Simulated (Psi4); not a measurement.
# SiNH4F (SMILES N[SiH2]F): a chain of runs

Aim: a series of 15 runs (B3LYP-D3(BJ)/def2-TZVP, UB3LYP-D3(BJ)/def2-TZVP) of FH4NSi and its partners. 

The calculation is run with Psi4 1.11.

## 1. Starting point

SiNH4F: 7 atoms, total charge 0, spin state singlet. As SMILES, `N[SiH2]F`. Geometry: relaxed at PBE0-D4/def2-TZVP. This is one conformer, not always the lowest.

Bond lengths: N1–Si2 1.696 Å, Si2–F3 1.605 Å, N1–H4 1.006 Å, N1–H5 1.006 Å, Si2–H6 1.479 Å, Si2–H7 1.479 Å. Angles: N1–Si2–F3 114.6°, N1–Si2–H6 108.3°, N1–Si2–H7 108.3°, F3–Si2–H6 105.8°, F3–Si2–H7 105.8°, Si2–N1–H4 122.0°, Si2–N1–H5 122.0°, H6–Si2–H7 114.0°, H4–N1–H5 111.8°.

## 2. The energy at B3LYP-D3(BJ)/def2-TZVP (density fitting) (run 1)

fh4nsi.xyz

```xyz
7
FH4NSi
N     -0.761500     0.339000    -0.625200
Si     0.531100    -0.115700     0.373400
F      0.515100    -1.653900     0.829800
H     -0.786600     0.105100    -1.603600
H     -1.682200     0.513500    -0.258400
H      0.455900     0.676200     1.620700
H      1.789400     0.068000    -0.382300
```

job.py

```python
import psi4

psi4.set_memory(1600000000)
psi4.set_num_threads(1)
psi4.set_output_file('psi4.out', False)

with open('fh4nsi.xyz') as f:
    atoms = ''.join(f.readlines()[2:])
mol = psi4.geometry('0 1\n' + atoms + 'symmetry c1')

options = {'basis': 'def2-TZVP'}
psi4.set_options(options)

energy_value = psi4.energy("b3lyp-d3(bj)", molecule=mol)
print(f'total energy {energy_value:.8f} hartree = {energy_value * 27.211386:.5f} eV')
```

Run with:

```
python job.py
```

psi4.out (excerpt; [...] marks lines left out):

```text
[...]
  Running in c1 symmetry.
[...]
  Nuclear repulsion =  118.587946664010346
[...]
  Multiplicity = 1
[...]
  Nalpha       = 17
  Nbeta        = 17
[...]
    Number of basis functions: 123
[...]
   @DF-RKS iter   1:  -446.37185954861746   -2.16346e-01   7.68505e-03 DIIS/ADIIS
[...]
   @DF-RKS iter   8:  -446.70110437016734   -7.63206e-08   6.35975e-07 DIIS
[...]
    Orbital Energies [Eh]
    ---------------------
    Doubly Occupied:
       1A    -66.141277     2A    -24.660025     3A    -14.307787
       4A     -5.298601     5A     -3.658135     6A     -3.656419
       7A     -3.655770     8A     -1.175759     9A     -0.864985
      10A     -0.558523    11A     -0.511904    12A     -0.467906
      13A     -0.442271    14A     -0.438336    15A     -0.380454
      16A     -0.337270    17A     -0.289490
[...]
  @DF-RKS Final Energy:  -446.70110437016734
   => Energetics <=
    Nuclear Repulsion Energy =            118.5879466640103459
    One-Electron Energy =                -853.8323832647765812
    Two-Electron Energy =                 320.7811643491259588
    DFT Exchange-Correlation Energy =     -32.2314014731793463
    Empirical Dispersion Energy =          -0.0064306453477557
    VV10 Nonlocal Energy =                  0.0000000000000000
    Total Energy =                       -446.7011043701673429
[...]
 Multipole Moments:
 ------------------------------------------------------------------------------------
     Multipole            Electronic (a.u.)      Nuclear  (a.u.)        Total (a.u.)
 ------------------------------------------------------------------------------------
 L = 1.  Multiply by 2.5417464519 to convert [e a0] to [Debye]
 Dipole X            :          0.7952077           -1.2795139           -0.4843062
 Dipole Y            :         -3.6616866            4.0745897            0.4129032
 Dipole Z            :          1.6409204           -2.0888265           -0.4479061
 Magnitude           :                                                    0.7782425
[...]
```

On the terminal:

```text
total energy -446.70110437 hartree = -12155.35618 eV
```

Wall time 7.2 s (1 thread of Intel Xeon 6975P-C (Granite Rapids), shared host); peak memory 0.69 GiB.

## 3. The distorted shape: a single-point energy at B3LYP-D3(BJ)/def2-TZVP (density fitting) (run 2)

calc.dat

```
memory 1.6 GB

molecule {
  0 1
  N     -0.899580     0.365170    -0.570190
  Si     0.393020    -0.089530     0.428410
  F      0.377020    -1.627730     0.884810
  H     -0.924680     0.131270    -1.548590
  H     -1.682200     0.513500    -0.258400
  H      0.317820     0.702370     1.675710
  H      1.651320     0.094170    -0.327290
  symmetry c1
}

set {
  basis     def2-TZVP
  reference rks
}

energy("b3lyp-d3(bj)")
print_variables()
```

Run with:

```
psi4 calc.dat calc.out -n 1
```

calc.out (excerpt; [...] marks lines left out):

```text
[...]
  Running in c1 symmetry.
[...]
  Nuclear repulsion =  119.476430987707374
[...]
  Multiplicity = 1
[...]
  Nalpha       = 17
  Nbeta        = 17
[...]
    Number of basis functions: 123
[...]
   @DF-RKS iter   1:  -446.31842290133898   -1.47783e-01   8.05181e-03 DIIS/ADIIS
[...]
   @DF-RKS iter   8:  -446.67394917600393   -9.46821e-08   6.93887e-07 DIIS
[...]
    Orbital Energies [Eh]
    ---------------------
    Doubly Occupied:
       1A    -66.141891     2A    -24.660922     3A    -14.293203
       4A     -5.299312     5A     -3.658849     6A     -3.657104
       7A     -3.656486     8A     -1.176649     9A     -0.892282
      10A     -0.566094    11A     -0.532277    12A     -0.471093
      13A     -0.443347    14A     -0.439772    15A     -0.381912
      16A     -0.338425    17A     -0.292809
[...]
  @DF-RKS Final Energy:  -446.67394917600393
   => Energetics <=
    Nuclear Repulsion Energy =            119.4764309877073742
    One-Electron Energy =                -855.3975741039726017
    Two-Electron Energy =                 321.5456988954642270
    DFT Exchange-Correlation Energy =     -32.2920432090478968
    Empirical Dispersion Energy =          -0.0064617461549605
    VV10 Nonlocal Energy =                  0.0000000000000000
    Total Energy =                       -446.6739491760039300
[...]
 Multipole Moments:
 ------------------------------------------------------------------------------------
     Multipole            Electronic (a.u.)      Nuclear  (a.u.)        Total (a.u.)
 ------------------------------------------------------------------------------------
 L = 1.  Multiply by 2.5417464519 to convert [e a0] to [Debye]
 Dipole X            :          0.7131497           -1.1561162           -0.4429665
 Dipole Y            :         -3.6494647            4.0512024            0.4017377
 Dipole Z            :          1.6780615           -2.1379871           -0.4599256
 Magnitude           :                                                    0.7544164
[...]
```

Wall time 8.1 s (1 thread of Intel Xeon 6975P-C (Granite Rapids), shared host); peak memory 0.69 GiB.

Runs 3 to 14 aren't shown in full; the table further down has their settings and results.

(Continued in part 2 of 2.)
